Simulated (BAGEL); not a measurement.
# SiCl2OF (SMILES [O][Si](F)(Cl)Cl): ROHF/cc-pVDZ (density fitting with qzvpp-jkfit)

Aim: the energy change on altering one bond length of SiCl2OF at ROHF/cc-pVDZ (density fitting with qzvpp-jkfit), from 2 runs. 

Program for the calculation: BAGEL 1.2.2.

5 further runs of the same task are left out: 4 that didn't finish, 1 set aside as unsound or not needed.

## (1) The system as given

SiCl2OF has 5 atoms, charge 0, and is taken as a doublet. As SMILES, `[O][Si](F)(Cl)Cl`. The shape is that of a PBE0-D4/def2-TZVP optimisation.

Bond lengths: O1–Si2 1.643 Å, Si2–F3 1.574 Å, Si2–Cl4 2.012 Å, Si2–Cl5 2.011 Å. Angles: O1–Si2–F3 113.3°, O1–Si2–Cl4 105.6°, O1–Si2–Cl5 107.2°, F3–Si2–Cl4 108.3°, F3–Si2–Cl5 107.9°, Cl4–Si2–Cl5 114.8°.

## (2) The energy at ROHF/cc-pVDZ (density fitting with qzvpp-jkfit)

Contents of input.json:

```json
{ "bagel": [

{
  "title": "molecule",
  "basis": "cc-pvdz.json",
  "df_basis": "qzvpp-jkfit",
  "angstrom": true,
  "geometry": [
    { "atom": "O", "xyz": [       1.205200,      -1.120900,       0.351000 ] },
    { "atom": "Si", "xyz": [       0.002000,      -0.037300,       0.071900 ] },
    { "atom": "F", "xyz": [      -0.944500,       0.175500,       1.311100 ] },
    { "atom": "Cl", "xyz": [      -1.088600,      -0.815800,      -1.428500 ] },
    { "atom": "Cl", "xyz": [       0.875700,       1.725000,      -0.347000 ] }
  ]
},

{
  "title": "rohf",
  "nopen": 1
},

{
  "title": "print",
  "file": "orbitals.molden",
  "orbitals": true
}

]}
```

The basis set cc-pVDZ is read from a file made from the Basis Set Exchange's data (not shown).

Started as:

```sh
$ BAGEL_NUM_THREADS=1 BAGEL input.json > input.out
```

The program printed:

```text
* using 1 threads per process

  ===============================================================
  ===============================================================

  *** Geometry ***

  { "atom" : "O", "xyz" : [      2.277498,     -2.118194,      0.663294 ] },
  { "atom" : "Si", "xyz" : [      0.003779,     -0.070487,      0.135871 ] },
  { "atom" : "F", "xyz" : [     -1.784846,      0.331647,      2.477620 ] },
  { "atom" : "Cl", "xyz" : [     -2.057156,     -1.541639,     -2.699474 ] },
  { "atom" : "Cl", "xyz" : [      1.654833,      3.259778,     -0.655735 ] },

  Number of auxiliary basis functions:      538

  Since a DF basis is specified, we compute 2- and 3-index integrals:
    o Being stored without compression. Storage requirement is 0.029 GB

  Number of basis functions:       82
  Number of electrons      :       65

    * METHOD: MOLECULE                             0.24

  *** Open-shell HF ***

  === Nuclear Repulsion ===
   367.6226267336

      * DIIS with orbital gradients will be used.

  === ROHF iteration (cc-pvdz.json) ===
      0      -1381.87244102          0.03620031           0.25
      1      -1381.88654306          0.04420503           0.24
      2      -1381.89086007          0.03875772           0.24
      3      -1382.35544003          0.00720473           0.17
      4      -1382.38376698          0.00302544           0.24
      5      -1382.38973462          0.00117257           0.25
      6      -1382.39061488          0.00034339           0.25
      7      -1382.39073476          0.00011427           0.23
      8      -1382.39073454          0.00003956           0.19
      9      -1382.39073764          0.00002104           0.25
     10      -1382.39073801          0.00001547           0.25
     11      -1382.39073852          0.00001288           0.25
     12      -1382.39073910          0.00000871           0.22
     13      -1382.39073939          0.00000744           0.20
     14      -1382.39073950          0.00000717           0.24
     15      -1382.39073957          0.00000713           0.24
     16      -1382.39073961          0.00000707           0.24
     17      -1382.39074003          0.00000699           0.19
     18      -1382.39074035          0.00000629           0.22
     19      -1382.39074101          0.00000518           0.25
     20      -1382.39074189          0.00000298           0.24
     21      -1382.39074233          0.00000324           0.24
     22      -1382.39074239          0.00000236           0.18
     23      -1382.39074236          0.00000129           0.24
     24      -1382.39074244          0.00000121           0.25
     25      -1382.39074242          0.00000075           0.25
     26      -1382.39074244          0.00000066           0.24
     27      -1382.39074243          0.00000052           0.17
     28      -1382.39074244          0.00000024           0.25
     29      -1382.39074244          0.00000015           0.25
     30      -1382.39074244          0.00000015           0.25
     31      -1382.39074244          0.00000011           0.23
     32      -1382.39074244          0.00000010           0.19
     33      -1382.39074244          0.00000006           0.25
     34      -1382.39074244          0.00000003           0.25
     35      -1382.39074244          0.00000003           0.25
     36      -1382.39074244          0.00000001           0.20
     37      -1382.39074244          0.00000001           0.21
     38      -1382.39074244          0.00000001           0.25
    * SCF iteration converged.

    * S^2 (ROHF) is 0.7500

    * Permanent dipole moment:
           (    0.023356,    -0.125065,     0.191626) a.u.

    * METHOD: ROHF                                 9.20

    * METHOD: PRINT                                0.01

  ===============================================================
```

Run time: 9.6 s. Hardware: 1 thread of Arm Neoverse V2, shared host; peak memory 0.13 GiB.

## (3) The distorted shape

Contents of job.json:

```json
{ "bagel" : [

{
  "title" : "molecule",
  "basis" : "cc-pvdz.json",
  "df_basis" : "qzvpp-jkfit",
  "angstrom" : true,
  "geometry" : [
    { "atom" : "O", "xyz" : [    2.513923,   -0.186698,    2.151484 ] },
    { "atom" : "Si", "xyz" : [    1.310723,    0.896902,    1.872384 ] },
    { "atom" : "F", "xyz" : [    0.364223,    1.109702,    3.111584 ] },
    { "atom" : "Cl", "xyz" : [   -1.088600,   -0.815800,   -1.428500 ] },
    { "atom" : "Cl", "xyz" : [    2.184423,    2.659202,    1.453484 ] }
  ]
},
{ "title" : "rohf", "nopen" : 1 },
{ "title" : "print", "file" : "orbitals.molden", "orbitals" : true }

]}
```

The basis set cc-pVDZ is read from a file made from the Basis Set Exchange's data (not shown).

Started as:

```sh
$ BAGEL_NUM_THREADS=1 BAGEL job.json > job.out
```

The program printed:

```text
* using 1 threads per process

  ===============================================================
  ===============================================================

  *** Geometry ***

  { "atom" : "O", "xyz" : [      4.750626,     -0.352808,      4.065716 ] },
  { "atom" : "Si", "xyz" : [      2.476907,      1.694899,      3.538293 ] },
  { "atom" : "F", "xyz" : [      0.688282,      2.097033,      5.880042 ] },
  { "atom" : "Cl", "xyz" : [     -2.057156,     -1.541639,     -2.699474 ] },
  { "atom" : "Cl", "xyz" : [      4.127961,      5.025163,      2.746687 ] },

  Number of auxiliary basis functions:      538

  Since a DF basis is specified, we compute 2- and 3-index integrals:
    o Being stored without compression. Storage requirement is 0.029 GB

  Number of basis functions:       82
  Number of electrons      :       65

    * METHOD: MOLECULE                             0.27

  *** Open-shell HF ***

  === Nuclear Repulsion ===
   293.1706977290

      * DIIS with orbital gradients will be used.

  === ROHF iteration (cc-pvdz.json) ===
      0      -1381.87184433          0.03776755           0.19
      1      -1381.77523366          0.05206968           0.23
      2      -1381.81586095          0.04253253           0.25
      3      -1382.22249160          0.00393208           0.25
      4      -1382.22599606          0.00151521           0.25
      5      -1382.22656834          0.00045544           0.18
      6      -1382.22667796          0.00018307           0.25
      7      -1382.22670332          0.00010369           0.25
      8      -1382.22671242          0.00005536           0.25
      9      -1382.22671649          0.00004366           0.23
     10      -1382.22671880          0.00003468           0.18
     11      -1382.22672030          0.00003327           0.25
     12      -1382.22672243          0.00003263           0.25
     13      -1382.22672620          0.00003183           0.25
     14      -1382.22673267          0.00003069           0.21
     15      -1382.22674618          0.00002853           0.21
     16      -1382.22675994          0.00002603           0.25
     17      -1382.22678141          0.00002191           0.25
     18      -1382.22680099          0.00001463           0.25
     19      -1382.22681260          0.00001058           0.19
     20      -1382.22681660          0.00000743           0.23
     21      -1382.22681853          0.00000561           0.25
     22      -1382.22681971          0.00000399           0.25
     23      -1382.22682008          0.00000165           0.24
     24      -1382.22682046          0.00000103           0.18
     25      -1382.22682047          0.00000067           0.25
     26      -1382.22682048          0.00000052           0.25
     27      -1382.22682049          0.00000043           0.25
     28      -1382.22682049          0.00000030           0.22
     29      -1382.22682050          0.00000023           0.21
     30      -1382.22682050          0.00000020           0.25
     31      -1382.22682050          0.00000019           0.25
     32      -1382.22682050          0.00000018           0.25
     33      -1382.22682050          0.00000012           0.19
     34      -1382.22682050          0.00000010           0.24
     35      -1382.22682050          0.00000009           0.25
     36      -1382.22682050          0.00000009           0.25
     37      -1382.22682050          0.00000009           0.24
     38      -1382.22682050          0.00000009           0.18
     39      -1382.22682050          0.00000009           0.25
     40      -1382.22682050          0.00000009           0.25
     41      -1382.22682050          0.00000009           0.25
     42      -1382.22682050          0.00000009           0.21
     43      -1382.22682050          0.00000009           0.22
     44      -1382.22682050          0.00000009           0.25
     45      -1382.22682050          0.00000009           0.25
     46      -1382.22682050          0.00000009           0.17
     47      -1382.22682050          0.00000009           0.20
     48      -1382.22682050          0.00000009           0.25
     49      -1382.22682050          0.00000009           0.25
     50      -1382.22682050          0.00000009           0.25
     51      -1382.22682050          0.00000009           0.21
     52      -1382.22682050          0.00000008           0.21
     53      -1382.22682050          0.00000009           0.25
     54      -1382.22682050          0.00000008           0.25
     55      -1382.22682050          0.00000008           0.25
     56      -1382.22682050          0.00000009           0.18
     57      -1382.22682050          0.00000009           0.25
     58      -1382.22682050          0.00000009           0.25
     59      -1382.22682050          0.00000009           0.25
     60      -1382.22682050          0.00000009           0.23
     61      -1382.22682050          0.00000008           0.20
     62      -1382.22682050          0.00000008           0.25
     63      -1382.22682050          0.00000008           0.25
     64      -1382.22682050          0.00000009           0.25
     65      -1382.22682050          0.00000009           0.21
     66      -1382.22682050          0.00000009           0.22
     67      -1382.22682050          0.00000010           0.25
     68      -1382.22682049          0.00000014           0.25
     69      -1382.22682051          0.00000005           0.25
     70      -1382.22682050          0.00000010           0.18
     71      -1382.22682051          0.00000007           0.25
     72      -1382.22682051          0.00000004           0.25
     73      -1382.22682051          0.00000003           0.25
     74      -1382.22682051          0.00000004           0.23
     75      -1382.22682051          0.00000002           0.19
     76      -1382.22682051          0.00000002           0.25
     77      -1382.22682051          0.00000002           0.25
     78      -1382.22682051          0.00000001           0.25
     79      -1382.22682051          0.00000001           0.21
     80      -1382.22682051          0.00000001           0.21
     81      -1382.22682051          0.00000000           0.25
    * SCF iteration converged.

    * S^2 (ROHF) is 0.7500

    * Permanent dipole moment:
           (    1.256930,    -0.666047,     0.953985) a.u.

    * METHOD: ROHF                                19.21

    * METHOD: PRINT                                0.01

  ===============================================================
```

Wall time 20 s (1 thread of Arm Neoverse V2, shared host); peak memory 0.13 GiB.

## (4) Summary of results

Level: ROHF/cc-pVDZ (density fitting with qzvpp-jkfit).

| quantity | value |
| --- | --- |
| first shape: total energy | -1382.39074 Eh |
| first shape: dipole moment | 0.58 D |
| first shape: ⟨S²⟩ | 0.750 |
| distorted shape: total energy | -1382.22682 Eh |
| distorted shape: dipole moment | 4.35 D |
| distorted shape: ⟨S²⟩ | 0.750 |
| energy change with the Si2–Cl4 bond stretched from 2.012 to 4.426 Å | 4.461 eV |

With the Si2–Cl4 bond stretched from 2.012 to 4.426 Å the energy rises by 4.46 eV (103 kcal/mol). The first shape isn't relaxed at this level, so the change isn't measured from a minimum.
